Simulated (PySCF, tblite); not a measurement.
# C4H13BGeS: geometry, infrared bands and NMR shifts

Aim: predict the infrared bands and NMR shifts of C4H13BGeS (`B[CH2][GeH2][S]CCC`).

Computed with tblite 0.8.0 and PySCF 2.14.0, with density-fitted response routines of our own, on a single molecule in the gas phase. Atoms count from 0, in the outputs and in this text.

### 1 Starting geometry

20 atoms, charge 0, multiplicity 1; geometry from: force field or distance geometry start.

Bonds of the start (Å): B0–C1 1.59, C1–Ge2 1.94, Ge2–S3 2.20, S3–C4 1.81, C4–C5 1.52, C5–C6 1.51, B0–H7 1.19, B0–H8 1.20, C1–H9 1.13, C1–H10 1.10, Ge2–H11 1.57, Ge2–H12 1.56, C4–H13 1.12, C4–H14 1.09, C5–H15 1.10, C5–H16 1.12, C6–H17 1.09, C6–H18 1.12, C6–H19 1.12.

### 2 Geometry optimisation with GFN2-xTB

What the job is given:

```
{"job": {"kind": "relax", "xc": "GFN2-xTB", "basis": "xTB"}, "charge": 0, "multiplicity": 1}
B     -2.773700     1.084200     0.150400
C     -3.240700    -0.403700    -0.146900
Ge    -1.780100    -1.562000    -0.684100
S      0.015200    -0.466700    -1.342300
C      1.326700    -0.446700    -0.094800
C      2.136500     0.819100    -0.336000
C      3.511500     0.741900     0.286000
H     -2.726400     1.794100    -0.806400
H     -3.279900     1.567300     1.119700
H     -3.687600    -0.847900     0.787600
H     -4.017700    -0.349900    -0.930700
H     -2.302400    -2.358800    -1.927000
H     -1.462700    -2.591500     0.442600
H      2.054000    -1.287200    -0.253700
H      0.980600    -0.486300     0.937600
H      2.216800     0.918700    -1.425300
H      1.538400     1.675000     0.063600
H      4.169700     1.440100    -0.233700
H      3.865100    -0.314700     0.217900
H      3.451500     1.085500     1.353400
```

The run is started by

```
OMP_NUM_THREADS=1 python probes_run.py task.json out
```

This one command runs all jobs of the session in turn.

The program printed:

```text
step      E/eV     max force
  0    -586.94352    2.489
  1    -587.18484    1.948
  2    -587.36960    1.028
  3    -587.44417    0.598
  4    -587.50171    0.518
  5    -587.52390    0.361
  6    -587.54053    0.417
  7    -587.55557    0.407
  8    -587.57107    0.250
  9    -587.58426    0.223
 10    -587.59321    0.194
 11    -587.59863    0.236
 12    -587.60389    0.200
 13    -587.61054    0.189
 14    -587.61674    0.157
 15    -587.62189    0.204
 16    -587.62699    0.205
 17    -587.63332    0.211
 18    -587.64080    0.242
 19    -587.64803    0.205
 20    -587.65412    0.182
 21    -587.66013    0.155
 22    -587.66795    0.214
 23    -587.67815    0.327
 24    -587.68911    0.360
 25    -587.69929    0.263
 26    -587.70817    0.208
 27    -587.71646    0.278
 28    -587.72592    0.275
 29    -587.73567    0.262
 30    -587.74450    0.210
 31    -587.75092    0.162
 32    -587.75488    0.207
 33    -587.75763    0.253
 34    -587.76212    0.176
 35    -587.76759    0.151
 36    -587.77179    0.199
 37    -587.77620    0.181
 38    -587.77915    0.143
 39    -587.78139    0.117
 40    -587.78287    0.123
 41    -587.78439    0.138
 42    -587.78589    0.099
 43    -587.78707    0.090
 44    -587.78791    0.080
 45    -587.78847    0.074
 46    -587.78884    0.046
 47    -587.78917    0.041
 48    -587.78957    0.050
 49    -587.79006    0.072
 50    -587.79056    0.065
 51    -587.79096    0.044
 52    -587.79137    0.064
 53    -587.79194    0.071
 54    -587.79268    0.072
 55    -587.79346    0.060
 56    -587.79417    0.062
 57    -587.79491    0.064
 58    -587.79581    0.075
 59    -587.79682    0.084
 60    -587.79768    0.067
 61    -587.79836    0.060
 62    -587.79905    0.081
 63    -587.79985    0.098
 64    -587.80074    0.078
 65    -587.80171    0.061
 66    -587.80287    0.064
 67    -587.80431    0.118
 68    -587.80585    0.139
 69    -587.80706    0.102
 70    -587.80791    0.052
 71    -587.80855    0.065
 72    -587.80906    0.073
 73    -587.80946    0.064
 74    -587.80981    0.052
 75    -587.81013    0.046
 76    -587.81056    0.047
 77    -587.81104    0.049
 78    -587.81153    0.047
 79    -587.81214    0.049
 80    -587.81274    0.050
 81    -587.81328    0.051
 82    -587.81375    0.055
 83    -587.81425    0.052
 84    -587.81483    0.045
 85    -587.81545    0.061
 86    -587.81609    0.065
 87    -587.81683    0.063
 88    -587.81781    0.062
 89    -587.81894    0.065
 90    -587.82001    0.089
 91    -587.82086    0.102
 92    -587.82201    0.073
 93    -587.82338    0.074
 94    -587.82475    0.060
 95    -587.82591    0.060
 96    -587.82693    0.068
 97    -587.82793    0.061
 98    -587.82895    0.068
 99    -587.82977    0.067
100    -587.83030    0.051
101    -587.83079    0.050
102    -587.83115    0.043
103    -587.83158    0.039
104    -587.83180    0.039
105    -587.83228    0.034
106    -587.83255    0.034
107    -587.83282    0.044
108    -587.83305    0.047
109    -587.83327    0.051
110    -587.83353    0.052
111    -587.83382    0.044
112    -587.83431    0.047
113    -587.83480    0.055
114    -587.83558    0.071
115    -587.83641    0.081
116    -587.83750    0.085
117    -587.83897    0.084
118    -587.83883    0.198
119    -587.84238    0.090
120    -587.84388    0.080
121    -587.84368    0.215
122    -587.84719    0.083
123    -587.84841    0.076
124    -587.85195    0.144
125    -587.85358    0.076
126    -587.85493    0.071
127    -587.85572    0.066
128    -587.85674    0.046
129    -587.85743    0.053
130    -587.85792    0.053
131    -587.85852    0.051
132    -587.85923    0.072
133    -587.86007    0.080
134    -587.86122    0.075
135    -587.86264    0.087
136    -587.86390    0.082
137    -587.86494    0.066
138    -587.86592    0.061
139    -587.86665    0.070
140    -587.86727    0.063
141    -587.86772    0.069
142    -587.86839    0.049
143    -587.86900    0.064
144    -587.86978    0.069
145    -587.87039    0.050
146    -587.87086    0.058
147    -587.87137    0.061
148    -587.87204    0.074
149    -587.87290    0.090
150    -587.87401    0.071
151    -587.87502    0.073
152    -587.87586    0.069
153    -587.87686    0.098
154    -587.87788    0.099
155    -587.87876    0.060
156    -587.87955    0.076
157    -587.88036    0.071
158    -587.88142    0.089
159    -587.88271    0.098
160    -587.88403    0.081
161    -587.88511    0.084
162    -587.88595    0.060
163    -587.88664    0.061
164    -587.88755    0.069
165    -587.88884    0.073
166    -587.89047    0.082
167    -587.89187    0.089
168    -587.89316    0.083
169    -587.89445    0.073
170    -587.89643    0.099
171    -587.89825    0.119
172    -587.90052    0.114
173    -587.90232    0.067
174    -587.90307    0.085
175    -587.90413    0.080
176    -587.90509    0.067
177    -587.90748    0.071
178    -587.90858    0.067
179    -587.91024    0.076
180    -587.91155    0.079
181    -587.91275    0.087
182    -587.91387    0.077
183    -587.91480    0.050
184    -587.91528    0.044
185    -587.91555    0.041
186    -587.91574    0.037
187    -587.91596    0.040
188    -587.91623    0.035
189    -587.91651    0.037
190    -587.91681    0.034
191    -587.91716    0.043
192    -587.91762    0.051
193    -587.91818    0.056
194    -587.91864    0.052
195    -587.91893    0.037
196    -587.91916    0.035
197    -587.91939    0.032
198    -587.91962    0.032
199    -587.91980    0.030
200    -587.91991    0.026
201    -587.92001    0.021
202    -587.92013    0.021
203    -587.92028    0.021
204    -587.92043    0.022
205    -587.92058    0.030
206    -587.92079    0.036
207    -587.92108    0.044
208    -587.92142    0.039
209    -587.92170    0.026
210    -587.92184    0.026
211    -587.92192    0.022
212    -587.92199    0.016
213    -587.92204    0.014
214    -587.92209    0.012
215    -587.92211    0.011
216    -587.92215    0.013
217    -587.92219    0.022
218    -587.92226    0.031
219    -587.92236    0.037
220    -587.92247    0.034
221    -587.92259    0.026
222    -587.92269    0.021
223    -587.92278    0.023
224    -587.92290    0.024
225    -587.92306    0.027
226    -587.92323    0.027
227    -587.92338    0.023
228    -587.92350    0.024
229    -587.92362    0.030
230    -587.92375    0.027
231    -587.92387    0.020
232    -587.92394    0.025
233    -587.92403    0.027
234    -587.92413    0.025
235    -587.92422    0.020
236    -587.92429    0.021
237    -587.92434    0.016
238    -587.92437    0.009
```

Hardware: 1 thread of Intel Xeon at 2.50GHz, shared host.

Along the way: (not every step is listed)

| step | energy from step 0 (eV) | largest force (eV/Å) |
| --- | --- | --- |
| 0 | 0.0000 | 2.4891 |
| 1 | -0.2413 | 1.9483 |
| 2 | -0.4261 | 1.0277 |
| 3 | -0.5006 | 0.5984 |
| 4 | -0.5582 | 0.5182 |
| 5 | -0.5804 | 0.3607 |
| 6 | -0.5970 | 0.4169 |
| 7 | -0.6120 | 0.4065 |
| 8 | -0.6275 | 0.2503 |
| 30 | -0.8010 | 0.2100 |
| 52 | -0.8478 | 0.0640 |
| 74 | -0.8663 | 0.0515 |
| 96 | -0.8834 | 0.0676 |
| 118 | -0.8953 | 0.1977 |
| 140 | -0.9237 | 0.0629 |
| 162 | -0.9424 | 0.0596 |
| 184 | -0.9718 | 0.0439 |
| 206 | -0.9773 | 0.0365 |
| 228 | -0.9800 | 0.0238 |
| 233 | -0.9805 | 0.0274 |
| 234 | -0.9806 | 0.0253 |
| 235 | -0.9807 | 0.0205 |
| 236 | -0.9808 | 0.0213 |
| 237 | -0.9808 | 0.0156 |
| 238 | -0.9808 | 0.0088 |

Distances of close pairs at the start and the end, largest changes first:

| bond | before (Å) | after (Å) | change (Å) |
| --- | --- | --- | --- |
| C1–Ge2 | 1.940 | 2.010 | +0.070 |
| Ge2–H11 | 1.566 | 1.516 | -0.050 |
| B0–C1 | 1.588 | 1.549 | -0.039 |
| Ge2–H12 | 1.559 | 1.521 | -0.037 |
| C1–H9 | 1.127 | 1.090 | -0.037 |
| C6–H19 | 1.123 | 1.088 | -0.035 |
| C4–H13 | 1.123 | 1.090 | -0.033 |
| C6–H18 | 1.116 | 1.088 | -0.029 |

The next job starts from the end point, and lists it.

### 3 Infrared spectrum with GFN2-xTB

What the job is given:

```
{"job": {"kind": "ir", "xc": "GFN2-xTB", "basis": "xTB"}, "charge": 0, "multiplicity": 1}
B     -1.719346     0.803257     0.742810
C     -2.590385     0.071714    -0.308154
Ge    -1.800470    -1.718449    -0.766304
S      0.237314    -1.582144    -1.605660
C      1.097734    -0.712689    -0.235291
C      1.816060     0.521148    -0.753278
C      2.535260     1.249037     0.376087
H     -1.032566     1.701275     0.438996
H     -1.743688     0.449460     1.860254
H     -3.576617    -0.193335     0.073776
H     -2.717020     0.603788    -1.251114
H     -2.648178    -2.419377    -1.809728
H     -1.784882    -2.612068     0.464989
H      1.802260    -1.422256     0.197695
H      0.358254    -0.431793     0.519891
H      2.530563     0.221765    -1.522642
H      1.087068     1.187787    -1.218284
H      3.042135     2.131536    -0.005512
H      3.275548     0.600651     0.839487
H      1.825810     1.561371     1.139553
```

The program printed:

```text
mode    cm-1     km/mol
  1      13.0      1.56
  2      47.5      0.31
  3      65.0      0.43
  4      96.5      0.24
  5     114.0      0.60
  6     166.4      1.80
  7     205.9      3.17
  8     223.1      2.32
  9     228.0      0.10
 10     310.1      6.24
 11     339.1      8.16
 12     394.2     31.87
 13     415.9     33.74
 14     512.1     28.12
 15     596.9      0.72
 16     627.7    228.59
 17     678.8     84.63
 18     736.0      1.29
 19     764.6      0.43
 20     809.7    265.35
 21     839.3    250.23
 22     864.6     65.93
 23     869.5      0.93
 24     944.9      6.33
 25    1006.8      3.25
 26    1026.6    103.83
 27    1048.5      0.36
 28    1084.8      1.01
 29    1090.5     33.20
 30    1118.2      2.49
 31    1211.6     96.93
 32    1218.2      0.40
 33    1240.4     13.91
 34    1268.1      0.54
 35    1336.1      1.91
 36    1413.1      2.20
 37    1434.8      1.15
 38    1441.3      0.01
 39    1491.4      0.22
 40    1500.3      4.31
 41    1503.8      2.27
 42    1827.2    289.07
 43    1914.5    488.62
 44    2616.9    102.15
 45    2649.8    134.26
 46    2922.2     23.39
 47    2962.0     28.95
 48    2968.2     22.93
 49    2976.5      7.27
 50    2986.9     22.00
 51    2992.5     24.46
 52    3032.4     41.10
 53    3036.3     34.50
 54    3045.1     28.18
```

The strongest bands and the atoms that carry them (share of the mass-weighted mode):

| cm⁻¹ | km/mol | atoms |
| --- | --- | --- |
| 628 | 228.6 | H11 40 %, H12 29 % |
| 810 | 265.4 | H11 48 %, H12 45 % |
| 839 | 250.2 | H7 35 %, H8 30 %, B0 21 % |
| 1027 | 103.8 | H9 40 %, C1 29 %, H8 14 %, B0 10 % |
| 1827 | 289.1 | H12 73 %, H11 26 % |
| 1914 | 488.6 | H11 72 %, H12 26 % |
| 2617 | 102.2 | H8 70 %, H7 25 % |
| 2650 | 134.3 | H7 67 %, H8 22 %, B0 11 % |

### 4 Shielding tensors: PBE0/pcSseg-1

Same as in step 3 but for these lines:

```diff
@@ -1,2 +1,2 @@
-{"job": {"kind": "ir", "xc": "GFN2-xTB", "basis": "xTB"}, "charge": 0, "multiplicity": 1}
+{"job": {"kind": "nmr", "xc": "PBE0", "basis": "pcSseg-1"}, "charge": 0, "multiplicity": 1}
 B     -1.719346     0.803257     0.742810
```

Method: GIAO PBE0/pcSseg-1 NMR shielding, non-relativistic, gas phase.

The program printed:

```text
coarse grid: 71768 points
cycle   1  E = -2659.3026309290  dE = -3.094e-01  |g| = 9.564e-01  |ddm| = 3.928e+00
cycle   2  E = -2659.2586868376  dE =  4.394e-02  |g| = 1.034e+00  |ddm| = 1.235e+00
cycle   3  E = -2659.3959827914  dE = -1.373e-01  |g| = 9.656e-02  |ddm| = 7.955e-01
cycle   4  E = -2659.3976810413  dE = -1.698e-03  |g| = 3.320e-02  |ddm| = 1.371e-01
cycle   5  E = -2659.3979912433  dE = -3.102e-04  |g| = 7.569e-03  |ddm| = 4.270e-02
cycle   6  E = -2659.3980044910  dE = -1.325e-05  |g| = 1.932e-03  |ddm| = 7.697e-03
cycle   7  E = -2659.3980054614  dE = -9.705e-07  |g| = 4.626e-04  |ddm| = 2.294e-03
final grid: 150664 points
cycle   8  E = -2659.3981523730  dE = -1.500e-07  |g| = 5.749e-04  |ddm| = 3.244e-03
cycle   9  E = -2659.3981523070  dE =  6.604e-08  |g| = 7.631e-04  |ddm| = 1.356e-03
cycle  10  E = -2659.3981524616  dE = -1.547e-07  |g| = 5.252e-05  |ddm| = 7.653e-04
cycle  11  E = -2659.3981524623  dE = -6.239e-10  |g| = 1.229e-05  |ddm| = 5.010e-05
converged SCF energy = -2659.3981524623

GIAO shielding tensors (ppm)
atom      isotropic    diamagn.    paramagn.     s11        s22        s33       span
  0 B       19.426     193.514    -174.088    -59.990    -18.166    136.434    196.424
  1 C      155.229     254.104     -98.875    112.501    152.516    200.670     88.169
  2 Ge    1376.869    2756.417   -1379.548   1147.223   1429.085   1554.298    407.075
  3 S      653.700    1058.360    -404.660    521.087    595.477    844.537    323.451
  4 C      144.911     253.089    -108.179    121.957    139.021    173.754     51.797
  5 C      154.874     248.912     -94.038    135.796    153.016    175.810     40.014
  6 C      170.045     246.731     -76.686    158.500    162.758    188.876     30.376
  7 H       24.254      31.970      -7.716     16.120     26.085     30.557     14.437
  8 H       24.042      31.174      -7.133     16.161     26.360     29.604     13.444
  9 H       29.931      28.693       1.238     25.604     26.073     38.116     12.512
 10 H       29.214      31.158      -1.944     25.894     26.399     35.348      9.454
 11 H       26.559      28.420      -1.861     19.500     21.403     38.775     19.275
 12 H       26.498      29.453      -2.955     19.481     22.034     37.979     18.498
 13 H       28.868      32.685      -3.818     22.631     28.951     35.021     12.389
 14 H       31.508      36.159      -4.650     25.465     34.183     34.877      9.413
 15 H       30.216      30.932      -0.716     24.788     30.584     35.276     10.488
 16 H       30.252      32.712      -2.460     25.695     31.598     33.463      7.769
 17 H       30.454      27.755       2.699     25.740     27.349     38.272     12.532
 18 H       30.874      29.127       1.747     26.536     28.811     37.275     10.739
 19 H       30.821      30.832      -0.010     26.113     30.200     36.152     10.039
```

Wall time 2.3 min (1 thread of Intel Xeon at 2.50GHz, shared host); peak memory 1.1 GiB.

The references, computed at this level on geometries of the same kind, shield at (ppm): 1H TMS 31.72, 13C TMS 186.9, 11B BF3·OEt2 100.1, 33S CS2 504, 73Ge GeMe4 1331. Their shielding less the atom's gives the shift. The references are single molecules in the gas phase. Atoms listed in one row are averaged.

| atoms | environment | σ (ppm) | δ (ppm) |
| --- | --- | --- | --- |
| C4 | sp3 CH2 bonded to S | 144.9 | 42.0 |
| C5 | sp3 CH2 | 154.9 | 32.1 |
| C1 | sp3 CH2 bonded to B and Ge | 155.2 | 31.7 |
| C6 | methyl carbon | 170.0 | 16.9 |
| H7, H8 | hydrogen on a boron bonded to C | 24.15 | 7.57 |
| H11, H12 | hydrogen on a germanium bonded to C, S | 26.53 | 5.19 |
| H9, H10 | hydrogen on an sp3 CH2 bonded to B and Ge | 29.57 | 2.14 |
| H13, H14 | hydrogen on an sp3 CH2 bonded to S | 30.19 | 1.53 |
| H15, H16 | hydrogen on an sp3 CH2 | 30.23 | 1.48 |
| H17, H18, H19 | hydrogen on a methyl carbon | 30.72 | 1.00 |
| B0 | boron bonded to C, 2 H | 19.4 | 80.6 |
| Ge2 | germanium bonded to C, S, 2 H | 1377 | -46 |
| S3 | sulfur bonded to C, Ge | 654 | -150 |

Charges from the same density, by scheme (e):

| atoms | Mulliken | IAO | Hirshfeld | ESP fit |
| --- | --- | --- | --- | --- |
| B0 | 0.14 | 0.01 | 0.12 | 0.26 |
| C1 | -0.64 | -0.63 | -0.21 | -0.41 |
| Ge2 | 0.25 | 0.59 | 0.33 | 0.31 |
| S3 | -0.18 | -0.18 | -0.10 | -0.34 |
| C4 | -0.35 | -0.31 | -0.06 | 0.03 |
| C5 | -0.26 | -0.25 | -0.07 | 0.11 |
| C6 | -0.28 | -0.42 | -0.11 | -0.26 |

Mayer bond orders: B0–C1 1.03, C1–Ge2 0.91, Ge2–S3 1.03, S3–C4 0.98, C4–C5 1.00, C5–C6 1.05.

### 5 Results

| quantity | value |
| --- | --- |
| strongest single infrared mode (GFN2-xTB) | 1914 cm⁻¹, 489 km/mol |
| zero-point energy (GFN2-xTB) | 97.5 kcal/mol |
| 13C shifts against TMS (PBE0/pcSseg-1) | 42.0, 32.1, 31.7, 16.9 ppm |
| 1H shifts against TMS (PBE0/pcSseg-1, means over atoms taken as alike) | 7.57, 5.19, 2.14, 1.53, 1.48, 1.00 ppm |
| 11B shifts against BF3·OEt2 (PBE0/pcSseg-1) | 80.6 ppm |
| 73Ge shifts against GeMe4 (PBE0/pcSseg-1) | -46 ppm |
| 33S shifts against CS2 (PBE0/pcSseg-1) | -150 ppm |

In words: The optimisation took 238 steps and gained 0.981 eV; among the close pairs (by a distance rule), C1–Ge2 changed most, from 1.940 to 2.010 Å. All 54 modes are real, so the xTB geometry is a minimum. The strongest single mode, at 1914 cm⁻¹, moves mainly H11. GFN2-xTB is a fitted tight-binding method: band positions and strengths are rough. Its intensities can rank the bands wrongly. At PBE0/pcSseg-1: The largest span, 407 ppm, is at Ge2, where the paramagnetic term is -1380 ppm. Spin-orbit coupling is left out, which matters for shieldings and couplings at and beside the heavy atoms.
